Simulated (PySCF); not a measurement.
# VF5: core binding energies at several levels of theory, part 3 of 4

PySCF 2.14.0. Atoms count from 0. The steps go on from the part before.

**11. Core-electron binding energies: SCAN, X2C**

Job settings and geometry (Å):

```
{"job": {"kind": "xps", "basis": "pcX-1"}, "charge": 0, "multiplicity": 1}
F     -1.616128     0.491066     0.293910
V      0.003875    -0.004485    -0.007431
F     -0.523123    -0.935217    -1.308923
F      0.451557     1.602158    -0.247558
F      0.083848    -0.683600     1.532729
F      1.624101    -0.499941    -0.307592
```

Method: delta-SCF UKS SCAN, pcX-1 on the ionised atom, pcseg-1 elsewhere, spin-free X2C.

The log of the run:

```text
ground state, core basis on atom 0 (F), 111 functions
  cycle   1  E = -1447.72713170  |g| = 1.55e+00
  cycle   2  E = -1426.38404989  |g| = 7.62e+00
  cycle   3  E = -1447.43462356  |g| = 2.17e+00
  cycle   4  E = -1448.03769738  |g| = 9.42e-01
  cycle   5  E = -1448.17748140  |g| = 2.79e-01
  cycle   6  E = -1448.19209090  |g| = 6.34e-02
  cycle   7  E = -1448.19241587  |g| = 4.01e-02
  cycle   8  E = -1448.19258460  |g| = 2.61e-02
  cycle   9  E = -1448.19270577  |g| = 7.15e-03
  cycle  10  E = -1448.19271099  |g| = 4.68e-03
  cycle  11  E = -1448.19271670  |g| = 7.82e-04
  cycle  12  E = -1448.19271547  |g| = 8.70e-05
  E(ground) = -1448.17669822 Eh
hole in F 1s of atom 0
  cycle   1  E = -1421.80432986  |g| = 2.60e+00
  cycle   2  E = -1419.74113657  |g| = 3.46e+00
  cycle   3  E = -1421.06399163  |g| = 1.87e+00
  cycle   4  E = -1418.80693773  |g| = 3.64e+00
  cycle   5  E = -1418.14106516  |g| = 3.74e+00
  cycle   6  E = -1418.15158506  |g| = 3.74e+00
  cycle   7  E = -1413.03159601  |g| = 4.55e+00
  cycle   8  E = -1421.58938973  |g| = 2.00e+00
  cycle   9  E = -1422.47774415  |g| = 8.97e-01
  cycle  10  E = -1422.62307108  |g| = 5.52e-01
  cycle  11  E = -1422.68315865  |g| = 3.49e-01
  cycle  12  E = -1422.72426331  |g| = 5.07e-02
  cycle  13  E = -1422.72446821  |g| = 4.72e-02
  cycle  14  E = -1422.72520863  |g| = 1.83e-02
  cycle  15  E = -1422.72532319  |g| = 2.49e-03
  cycle  16  E = -1422.72532746  |g| = 6.49e-04
  cycle  17  E = -1422.72532680  |g| = 3.07e-04
  E(ion) = -1422.71634482 Eh   <S^2> = 0.7565   hole on atom = 1.000   binding energy = 692.812 eV
ground state, core basis on atom 2 (F), 111 functions
  cycle   1  E = -1448.19238819  |g| = 7.53e-02
  cycle   2  E = -1448.18394060  |g| = 2.21e-01
  cycle   3  E = -1448.19258851  |g| = 5.43e-02
  cycle   4  E = -1448.19285936  |g| = 4.03e-02
  cycle   5  E = -1448.19313026  |g| = 1.02e-02
  cycle   6  E = -1448.19314899  |g| = 3.30e-03
  cycle   7  E = -1448.19315156  |g| = 8.78e-04
  cycle   8  E = -1448.19315107  |g| = 6.25e-04
  cycle   9  E = -1448.19315238  |g| = 7.91e-05
  E(ground) = -1448.17714083 Eh
hole in F 1s of atom 2
  cycle   1  E = -1421.77161108  |g| = 2.60e+00
  cycle   2  E = -1420.92149801  |g| = 2.71e+00
  cycle   3  E = -1421.13301571  |g| = 1.74e+00
  cycle   4  E = -1420.34842870  |g| = 2.84e+00
  cycle   5  E = -1421.10989179  |g| = 2.36e+00
  cycle   6  E = -1421.31540942  |g| = 2.17e+00
  cycle   7  E = -1421.61958489  |g| = 1.91e+00
  cycle   8  E = -1422.13586339  |g| = 1.35e+00
  cycle   9  E = -1422.42518620  |g| = 9.23e-01
  cycle  10  E = -1422.58175865  |g| = 5.71e-01
  cycle  11  E = -1422.65651355  |g| = 3.16e-01
  cycle  12  E = -1422.69121335  |g| = 4.95e-02
  cycle  13  E = -1422.69210587  |g| = 8.15e-03
  cycle  14  E = -1422.69213014  |g| = 2.02e-03
  cycle  15  E = -1422.69213359  |g| = 2.59e-04
  E(ion) = -1422.68234747 Eh   <S^2> = 0.7566   hole on atom = 1.000   binding energy = 693.749 eV
ground state, core basis on atom 5 (F), 111 functions
  cycle   1  E = -1448.19203011  |g| = 7.20e-02
  cycle   2  E = -1448.18551865  |g| = 2.00e-01
  cycle   3  E = -1448.19245958  |g| = 3.24e-02
  cycle   4  E = -1448.19242263  |g| = 3.54e-02
  cycle   5  E = -1448.19264750  |g| = 7.88e-03
  cycle   6  E = -1448.19265723  |g| = 3.15e-03
  cycle   7  E = -1448.19266062  |g| = 7.04e-04
  cycle   8  E = -1448.19265989  |g| = 1.48e-04
  E(ground) = -1448.17668813 Eh
hole in F 1s of atom 5
  cycle   1  E = -1421.80485915  |g| = 2.60e+00
  cycle   2  E = -1419.76331880  |g| = 3.45e+00
  cycle   3  E = -1421.06692144  |g| = 1.87e+00
  cycle   4  E = -1418.82587673  |g| = 3.63e+00
  cycle   5  E = -1418.16635346  |g| = 3.74e+00
  cycle   6  E = -1418.16678168  |g| = 3.74e+00
  cycle   7  E = -1413.04144946  |g| = 4.55e+00
  cycle   8  E = -1421.62365485  |g| = 1.97e+00
  cycle   9  E = -1422.43229533  |g| = 9.78e-01
  cycle  10  E = -1422.60325290  |g| = 6.07e-01
  cycle  11  E = -1422.67191481  |g| = 3.96e-01
  cycle  12  E = -1422.72427078  |g| = 5.50e-02
  cycle  13  E = -1422.72504826  |g| = 3.58e-02
  cycle  14  E = -1422.72540158  |g| = 1.98e-02
  cycle  15  E = -1422.72553849  |g| = 2.86e-03
  cycle  16  E = -1422.72554361  |g| = 6.72e-04
  cycle  17  E = -1422.72554252  |g| = 3.35e-04
  E(ion) = -1422.71650136 Eh   <S^2> = 0.7565   hole on atom = 1.000   binding energy = 692.807 eV
```

Wall time 19 s (1 thread of Arm Neoverse N1, shared host); peak memory 0.41 GiB.

Binding energies by hole, beside the orbital energy of the ground state; the difference holds orbital relaxation and, for a density functional, its self-interaction error:

| hole | stands for | environment | ΔSCF (eV) | −ε (eV) | ⟨S²⟩ |
| --- | --- | --- | --- | --- | --- |
| F1s on F0 | F0 | fluorine bonded to V | 692.81 | 667.5 | 0.756 |
| F1s on F2 | F2, F3, F4 | fluorine bonded to V | 693.75 | 668.4 | 0.757 |
| F1s on F5 | F5 | fluorine bonded to V | 692.81 | 667.5 | 0.757 |

Each hole run stands for the others of its class of like atoms.

**12. X-ray photoelectron lines: SCAN, X2C**

The job, as its differences from that of step 11:

```diff
@@ -1,2 +1,2 @@
-{"job": {"kind": "xps", "basis": "pcX-1"}, "charge": 0, "multiplicity": 1}
+{"job": {"kind": "xps", "basis": "cc-pCVTZ"}, "charge": 0, "multiplicity": 1}
 F     -1.616128     0.491066     0.293910
```

Level: delta-SCF UKS SCAN, cc-pCVTZ on the ionised atom, pcseg-1 elsewhere, spin-free X2C.

The log of the run:

```text
ground state, core basis on atom 0 (F), 130 functions
  cycle   1  E = -1447.78139532  |g| = 1.56e+00
  cycle   2  E = -1426.14200330  |g| = 7.71e+00
  cycle   3  E = -1447.45377867  |g| = 2.23e+00
  cycle   4  E = -1448.08697436  |g| = 9.61e-01
  cycle   5  E = -1448.23287333  |g| = 2.79e-01
  cycle   6  E = -1448.24693163  |g| = 7.81e-02
  cycle   7  E = -1448.24587581  |g| = 1.05e-01
  cycle   8  E = -1448.24778641  |g| = 2.76e-02
  cycle   9  E = -1448.24792069  |g| = 7.66e-03
  cycle  10  E = -1448.24792627  |g| = 4.69e-03
  cycle  11  E = -1448.24793364  |g| = 9.71e-04
  cycle  12  E = -1448.24793390  |g| = 1.41e-04
  E(ground) = -1448.23236586 Eh
hole in F 1s of atom 0
  cycle   1  E = -1421.85465232  |g| = 2.60e+00
  cycle   2  E = -1419.80860258  |g| = 3.46e+00
  cycle   3  E = -1421.12653986  |g| = 1.88e+00
  cycle   4  E = -1418.89450912  |g| = 3.64e+00
  cycle   5  E = -1418.18015062  |g| = 3.75e+00
  cycle   6  E = -1418.35198782  |g| = 3.70e+00
  cycle   7  E = -1413.06217472  |g| = 4.57e+00
  cycle   8  E = -1421.63146489  |g| = 2.02e+00
  cycle   9  E = -1422.53897688  |g| = 8.94e-01
  cycle  10  E = -1422.67161816  |g| = 5.81e-01
  cycle  11  E = -1422.74043989  |g| = 3.56e-01
  cycle  12  E = -1422.78275011  |g| = 5.75e-02
  cycle  13  E = -1422.78246161  |g| = 6.44e-02
  cycle  14  E = -1422.78393760  |g| = 1.91e-02
  cycle  15  E = -1422.78406520  |g| = 2.90e-03
  cycle  16  E = -1422.78406721  |g| = 6.35e-04
  cycle  17  E = -1422.78406727  |g| = 2.85e-04
  E(ion) = -1422.77540092 Eh   <S^2> = 0.7570   hole on atom = 1.000   binding energy = 692.719 eV
ground state, core basis on atom 2 (F), 130 functions
  cycle   1  E = -1448.24346351  |g| = 1.93e-01
  cycle   2  E = -1448.18841376  |g| = 5.68e-01
  cycle   3  E = -1448.24728847  |g| = 1.14e-01
  cycle   4  E = -1448.24956836  |g| = 2.66e-02
  cycle   5  E = -1448.24958214  |g| = 2.46e-02
  cycle   6  E = -1448.24968813  |g| = 4.15e-03
  cycle   7  E = -1448.24969013  |g| = 1.12e-03
  cycle   8  E = -1448.24968924  |g| = 5.51e-04
  cycle   9  E = -1448.24969237  |g| = 1.72e-04
  E(ground) = -1448.23326774 Eh
hole in F 1s of atom 2
  cycle   1  E = -1421.82416555  |g| = 2.60e+00
  cycle   2  E = -1420.98237998  |g| = 2.72e+00
  cycle   3  E = -1421.20110728  |g| = 1.74e+00
  cycle   4  E = -1420.38625013  |g| = 2.86e+00
  cycle   5  E = -1421.18283861  |g| = 2.36e+00
  cycle   6  E = -1421.40456592  |g| = 2.15e+00
  cycle   7  E = -1421.78049286  |g| = 1.82e+00
  cycle   8  E = -1422.31637490  |g| = 1.19e+00
  cycle   9  E = -1422.55836534  |g| = 7.83e-01
  cycle  10  E = -1422.69176893  |g| = 4.18e-01
  cycle  11  E = -1422.73355809  |g| = 2.27e-01
  cycle  12  E = -1422.75161275  |g| = 4.45e-02
  cycle  13  E = -1422.75233957  |g| = 7.08e-03
  cycle  14  E = -1422.75235835  |g| = 1.98e-03
  cycle  15  E = -1422.75235881  |g| = 2.95e-04
  E(ion) = -1422.74239808 Eh   <S^2> = 0.7571   hole on atom = 1.000   binding energy = 693.642 eV
ground state, core basis on atom 5 (F), 130 functions
  cycle   1  E = -1448.24228855  |g| = 1.87e-01
  cycle   2  E = -1448.19154833  |g| = 5.56e-01
  cycle   3  E = -1448.24644632  |g| = 9.00e-02
  cycle   4  E = -1448.24783533  |g| = 2.62e-02
  cycle   5  E = -1448.24783722  |g| = 2.73e-02
  cycle   6  E = -1448.24796258  |g| = 3.73e-03
  cycle   7  E = -1448.24796129  |g| = 3.19e-03
  cycle   8  E = -1448.24796626  |g| = 1.01e-03
  cycle   9  E = -1448.24796570  |g| = 6.36e-05
  E(ground) = -1448.23234270 Eh
hole in F 1s of atom 5
  cycle   1  E = -1421.85509490  |g| = 2.60e+00
  cycle   2  E = -1419.83083717  |g| = 3.45e+00
  cycle   3  E = -1421.12937063  |g| = 1.88e+00
  cycle   4  E = -1418.91354829  |g| = 3.63e+00
  cycle   5  E = -1418.20740743  |g| = 3.74e+00
  cycle   6  E = -1418.37030066  |g| = 3.70e+00
  cycle   7  E = -1413.06790306  |g| = 4.57e+00
  cycle   8  E = -1421.64452428  |g| = 2.01e+00
  cycle   9  E = -1422.49906677  |g| = 9.67e-01
  cycle  10  E = -1422.66509243  |g| = 6.00e-01
  cycle  11  E = -1422.73096698  |g| = 3.95e-01
  cycle  12  E = -1422.78319000  |g| = 5.22e-02
  cycle  13  E = -1422.78418171  |g| = 2.00e-02
  cycle  14  E = -1422.78418413  |g| = 2.03e-02
  cycle  15  E = -1422.78432948  |g| = 3.08e-03
  cycle  16  E = -1422.78433337  |g| = 6.38e-04
  cycle  17  E = -1422.78433413  |g| = 3.32e-04
  E(ion) = -1422.77556757 Eh   <S^2> = 0.7570   hole on atom = 1.000   binding energy = 692.714 eV
```

Wall time 24 s (1 thread of Arm Neoverse N1, shared host); peak memory 0.41 GiB.

The holes in one table. −ε is the ground-state orbital energy:

```
     hole  stands for           environment  ΔSCF (eV)  −ε (eV)   ⟨S²⟩
F1s on F0          F0  fluorine bonded to V     692.72    667.7  0.757
F1s on F2  F2, F3, F4  fluorine bonded to V     693.64    668.6  0.757
F1s on F5          F5  fluorine bonded to V     692.71    667.7  0.757
```

Each hole run stands for the others of its class of like atoms.

**13. Core-electron binding energies: SCAN, X2C**

The job, as its differences from that of step 12:

```diff
@@ -1,2 +1,2 @@
-{"job": {"kind": "xps", "basis": "cc-pCVTZ"}, "charge": 0, "multiplicity": 1}
+{"job": {"kind": "xps", "basis": "def2-TZVP"}, "charge": 0, "multiplicity": 1}
 F     -1.616128     0.491066     0.293910
```

Level: delta-SCF UKS SCAN, def2-TZVP on the ionised atom, pcseg-1 elsewhere, spin-free X2C.

The log of the run:

```text
ground state, core basis on atom 0 (F), 118 functions
  cycle   1  E = -1447.78636301  |g| = 1.55e+00
  cycle   2  E = -1426.11673867  |g| = 7.72e+00
  cycle   3  E = -1447.43077149  |g| = 2.27e+00
  cycle   4  E = -1448.08985461  |g| = 9.52e-01
  cycle   5  E = -1448.23566395  |g| = 2.82e-01
  cycle   6  E = -1448.24969586  |g| = 8.96e-02
  cycle   7  E = -1448.24839510  |g| = 1.20e-01
  cycle   8  E = -1448.25090977  |g| = 2.75e-02
  cycle   9  E = -1448.25104486  |g| = 7.37e-03
  cycle  10  E = -1448.25105247  |g| = 4.52e-03
  cycle  11  E = -1448.25105556  |g| = 9.50e-04
  cycle  12  E = -1448.25105800  |g| = 1.54e-04
  E(ground) = -1448.23467867 Eh
hole in F 1s of atom 0
  cycle   1  E = -1421.85487682  |g| = 2.48e+00
  cycle   2  E = -1419.83551612  |g| = 3.32e+00
  cycle   3  E = -1421.11033857  |g| = 1.87e+00
  cycle   4  E = -1419.01555228  |g| = 3.58e+00
  cycle   5  E = -1418.43584559  |g| = 3.67e+00
  cycle   6  E = -1418.55757170  |g| = 3.63e+00
  cycle   7  E = -1412.86861680  |g| = 4.59e+00
  cycle   8  E = -1421.70925099  |g| = 1.93e+00
  cycle   9  E = -1422.52370630  |g| = 8.85e-01
  cycle  10  E = -1422.61464414  |g| = 6.72e-01
  cycle  11  E = -1422.70564309  |g| = 4.10e-01
  cycle  12  E = -1422.76097181  |g| = 7.16e-02
  cycle  13  E = -1422.76058726  |g| = 7.82e-02
  cycle  14  E = -1422.76282296  |g| = 2.04e-02
  cycle  15  E = -1422.76295550  |g| = 5.87e-03
  cycle  16  E = -1422.76296871  |g| = 9.70e-04
  cycle  17  E = -1422.76297219  |g| = 2.73e-04
  E(ion) = -1422.75386962 Eh   <S^2> = 0.7563   hole on atom = 1.000   binding energy = 693.368 eV
ground state, core basis on atom 2 (F), 118 functions
  cycle   1  E = -1448.24480259  |g| = 2.13e-01
  cycle   2  E = -1448.17848022  |g| = 6.20e-01
  cycle   3  E = -1448.24873460  |g| = 1.39e-01
  cycle   4  E = -1448.25208002  |g| = 3.12e-02
  cycle   5  E = -1448.25209043  |g| = 3.04e-02
  cycle   6  E = -1448.25225648  |g| = 3.85e-03
  cycle   7  E = -1448.25226149  |g| = 1.51e-03
  cycle   8  E = -1448.25225972  |g| = 1.10e-03
  cycle   9  E = -1448.25225945  |g| = 1.48e-04
  E(ground) = -1448.23534236 Eh
hole in F 1s of atom 2
  cycle   1  E = -1421.82415712  |g| = 2.48e+00
  cycle   2  E = -1421.01579550  |g| = 2.52e+00
  cycle   3  E = -1421.14519158  |g| = 1.76e+00
  cycle   4  E = -1420.78781409  |g| = 2.59e+00
  cycle   5  E = -1421.36135718  |g| = 2.20e+00
  cycle   6  E = -1421.54994436  |g| = 2.01e+00
  cycle   7  E = -1421.90597843  |g| = 1.66e+00
  cycle   8  E = -1422.39530965  |g| = 1.04e+00
  cycle   9  E = -1422.61963247  |g| = 5.88e-01
  cycle  10  E = -1422.70442681  |g| = 2.73e-01
  cycle  11  E = -1422.72228082  |g| = 1.53e-01
  cycle  12  E = -1422.73074502  |g| = 2.70e-02
  cycle  13  E = -1422.73101243  |g| = 3.59e-03
  cycle  14  E = -1422.73101377  |g| = 1.31e-03
  cycle  15  E = -1422.73101568  |g| = 2.18e-04
  E(ion) = -1422.72076639 Eh   <S^2> = 0.7564   hole on atom = 1.000   binding energy = 694.287 eV
ground state, core basis on atom 5 (F), 118 functions
  cycle   1  E = -1448.24417411  |g| = 2.09e-01
  cycle   2  E = -1448.18195485  |g| = 6.13e-01
  cycle   3  E = -1448.24886327  |g| = 1.08e-01
  cycle   4  E = -1448.25089872  |g| = 3.03e-02
  cycle   5  E = -1448.25088062  |g| = 3.31e-02
  cycle   6  E = -1448.25107055  |g| = 4.02e-03
  cycle   7  E = -1448.25107519  |g| = 4.24e-03
  cycle   8  E = -1448.25107428  |g| = 1.04e-03
  cycle   9  E = -1448.25107567  |g| = 8.78e-05
  E(ground) = -1448.23464916 Eh
hole in F 1s of atom 5
  cycle   1  E = -1421.85530685  |g| = 2.48e+00
  cycle   2  E = -1419.85822915  |g| = 3.30e+00
  cycle   3  E = -1421.11266871  |g| = 1.87e+00
  cycle   4  E = -1419.03510615  |g| = 3.57e+00
  cycle   5  E = -1418.46557701  |g| = 3.66e+00
  cycle   6  E = -1418.57824931  |g| = 3.63e+00
  cycle   7  E = -1412.87600145  |g| = 4.59e+00
  cycle   8  E = -1421.71439655  |g| = 1.93e+00
  cycle   9  E = -1422.47848589  |g| = 9.69e-01
  cycle  10  E = -1422.61211919  |g| = 6.79e-01
  cycle  11  E = -1422.69625736  |g| = 4.44e-01
  cycle  12  E = -1422.76223729  |g| = 4.92e-02
  cycle  13  E = -1422.76197691  |g| = 5.68e-02
  cycle  14  E = -1422.76310522  |g| = 1.80e-02
  cycle  15  E = -1422.76320030  |g| = 7.07e-03
  cycle  16  E = -1422.76321961  |g| = 9.11e-04
  cycle  17  E = -1422.76322091  |g| = 2.09e-04
  E(ion) = -1422.75403569 Eh   <S^2> = 0.7563   hole on atom = 1.000   binding energy = 693.363 eV
```

Wall time 22 s (1 thread of Arm Neoverse N1, shared host); peak memory 0.41 GiB.

The holes in one table. −ε is the ground-state orbital energy:

```
     hole  stands for           environment  ΔSCF (eV)  −ε (eV)   ⟨S²⟩
F1s on F0          F0  fluorine bonded to V     693.37    667.9  0.756
F1s on F2  F2, F3, F4  fluorine bonded to V     694.29    668.8  0.756
F1s on F5          F5  fluorine bonded to V     693.36    667.9  0.756
```

Each hole run stands for the others of its class of like atoms.

**14. Core-electron binding energies: SCAN, X2C**

The job, as its differences from that of step 13:

```diff
@@ -1,2 +1,2 @@
-{"job": {"kind": "xps", "basis": "def2-TZVP"}, "charge": 0, "multiplicity": 1}
+{"job": {"kind": "xps", "basis": "unc-def2-TZVP"}, "charge": 0, "multiplicity": 1}
 F     -1.616128     0.491066     0.293910
```

Level: delta-SCF UKS SCAN, unc-def2-TZVP on the ionised atom, pcseg-1 elsewhere, spin-free X2C.

The log of the run:

```text
ground state, core basis on atom 0 (F), 133 functions
  cycle   1  E = -1447.79246988  |g| = 1.56e+00
  cycle   2  E = -1426.05204303  |g| = 7.74e+00
  cycle   3  E = -1447.45163442  |g| = 2.25e+00
  cycle   4  E = -1448.09406498  |g| = 9.73e-01
  cycle   5  E = -1448.24332214  |g| = 2.82e-01
  cycle   6  E = -1448.25728953  |g| = 9.01e-02
  cycle   7  E = -1448.25582778  |g| = 1.24e-01
  cycle   8  E = -1448.25848654  |g| = 2.93e-02
  cycle   9  E = -1448.25864017  |g| = 7.47e-03
  cycle  10  E = -1448.25864746  |g| = 4.76e-03
  cycle  11  E = -1448.25864977  |g| = 1.04e-03
  cycle  12  E = -1448.25865138  |g| = 1.42e-04
  E(ground) = -1448.24233722 Eh
hole in F 1s of atom 0
  cycle   1  E = -1421.86287986  |g| = 2.61e+00
  cycle   2  E = -1419.81648492  |g| = 3.48e+00
  cycle   3  E = -1421.13953882  |g| = 1.88e+00
  cycle   4  E = -1418.89428769  |g| = 3.65e+00
  cycle   5  E = -1418.17469742  |g| = 3.75e+00
  cycle   6  E = -1418.39730014  |g| = 3.69e+00
  cycle   7  E = -1413.05842243  |g| = 4.57e+00
  cycle   8  E = -1421.64335982  |g| = 2.02e+00
  cycle   9  E = -1422.55210319  |g| = 8.96e-01
  cycle  10  E = -1422.68369149  |g| = 5.85e-01
  cycle  11  E = -1422.75501462  |g| = 3.53e-01
  cycle  12  E = -1422.79630330  |g| = 6.10e-02
  cycle  13  E = -1422.79610266  |g| = 6.58e-02
  cycle  14  E = -1422.79765608  |g| = 1.89e-02
  cycle  15  E = -1422.79777785  |g| = 2.89e-03
  cycle  16  E = -1422.79778324  |g| = 6.23e-04
  cycle  17  E = -1422.79778322  |g| = 2.71e-04
  E(ion) = -1422.78919965 Eh   <S^2> = 0.7570   hole on atom = 1.000   binding energy = 692.615 eV
ground state, core basis on atom 2 (F), 133 functions
  cycle   1  E = -1448.25231550  |g| = 3.07e-01
  cycle   2  E = -1448.18471554  |g| = 6.25e-01
  cycle   3  E = -1448.24371708  |g| = 3.00e-01
  cycle   4  E = -1448.24636979  |g| = 2.72e-01
  cycle   5  E = -1448.25949326  |g| = 4.95e-02
  cycle   6  E = -1448.25974428  |g| = 3.17e-02
  cycle   7  E = -1448.25991247  |g| = 9.11e-03
  cycle   8  E = -1448.25992801  |g| = 2.93e-03
  cycle   9  E = -1448.25993051  |g| = 8.48e-04
  cycle  10  E = -1448.25992933  |g| = 1.21e-04
  E(ground) = -1448.24306842 Eh
hole in F 1s of atom 2
  cycle   1  E = -1421.83227426  |g| = 2.60e+00
  cycle   2  E = -1420.99572006  |g| = 2.73e+00
  cycle   3  E = -1421.21673513  |g| = 1.74e+00
  cycle   4  E = -1420.35953047  |g| = 2.88e+00
  cycle   5  E = -1421.18149023  |g| = 2.37e+00
  cycle   6  E = -1421.40678225  |g| = 2.16e+00
  cycle   7  E = -1421.79537742  |g| = 1.82e+00
  cycle   8  E = -1422.33230123  |g| = 1.19e+00
  cycle   9  E = -1422.57247924  |g| = 7.82e-01
  cycle  10  E = -1422.70620351  |g| = 4.14e-01
  cycle  11  E = -1422.74763722  |g| = 2.23e-01
  cycle  12  E = -1422.76506228  |g| = 4.53e-02
  cycle  13  E = -1422.76581061  |g| = 8.09e-03
  cycle  14  E = -1422.76583408  |g| = 2.18e-03
  cycle  15  E = -1422.76583574  |g| = 3.07e-04
  E(ion) = -1422.75621254 Eh   <S^2> = 0.7571   hole on atom = 1.000   binding energy = 693.533 eV
ground state, core basis on atom 5 (F), 133 functions
  cycle   1  E = -1448.25183673  |g| = 3.01e-01
  cycle   2  E = -1448.19252792  |g| = 6.00e-01
  cycle   3  E = -1448.24840153  |g| = 2.39e-01
  cycle   4  E = -1448.24709684  |g| = 2.45e-01
  cycle   5  E = -1448.25777081  |g| = 7.26e-02
  cycle   6  E = -1448.25861140  |g| = 1.72e-02
  cycle   7  E = -1448.25865544  |g| = 8.22e-03
  cycle   8  E = -1448.25866544  |g| = 9.38e-04
  cycle   9  E = -1448.25866569  |g| = 4.86e-04
  E(ground) = -1448.24230667 Eh
hole in F 1s of atom 5
  cycle   1  E = -1421.86323934  |g| = 2.61e+00
  cycle   2  E = -1419.84647735  |g| = 3.46e+00
  cycle   3  E = -1421.14321445  |g| = 1.88e+00
  cycle   4  E = -1418.91962561  |g| = 3.64e+00
  cycle   5  E = -1418.20324382  |g| = 3.75e+00
  cycle   6  E = -1418.41272689  |g| = 3.69e+00
  cycle   7  E = -1413.07148599  |g| = 4.57e+00
  cycle   8  E = -1421.64875258  |g| = 2.02e+00
  cycle   9  E = -1422.51078078  |g| = 9.71e-01
  cycle  10  E = -1422.67101743  |g| = 6.20e-01
  cycle  11  E = -1422.74459299  |g| = 3.96e-01
  cycle  12  E = -1422.79684100  |g| = 5.36e-02
  cycle  13  E = -1422.79774296  |g| = 2.82e-02
  cycle  14  E = -1422.79790166  |g| = 2.01e-02
  cycle  15  E = -1422.79804144  |g| = 3.37e-03
  cycle  16  E = -1422.79804723  |g| = 6.22e-04
  cycle  17  E = -1422.79804751  |g| = 3.08e-04
  E(ion) = -1422.78935790 Eh   <S^2> = 0.7570   hole on atom = 1.000   binding energy = 692.610 eV
```

It took 24 s on 1 thread of Arm Neoverse N1, shared host; peak memory 0.41 GiB.

The holes in one table. −ε is the ground-state orbital energy:

| hole | stands for | environment | ΔSCF (eV) | −ε (eV) | ⟨S²⟩ |
| --- | --- | --- | --- | --- | --- |
| F1s on F0 | F0 | fluorine bonded to V | 692.62 | 667.8 | 0.757 |
| F1s on F2 | F2, F3, F4 | fluorine bonded to V | 693.53 | 668.7 | 0.757 |
| F1s on F5 | F5 | fluorine bonded to V | 692.61 | 667.8 | 0.757 |

Each hole run stands for the others of its class of like atoms.

(Part 3 of 4 ends here.)
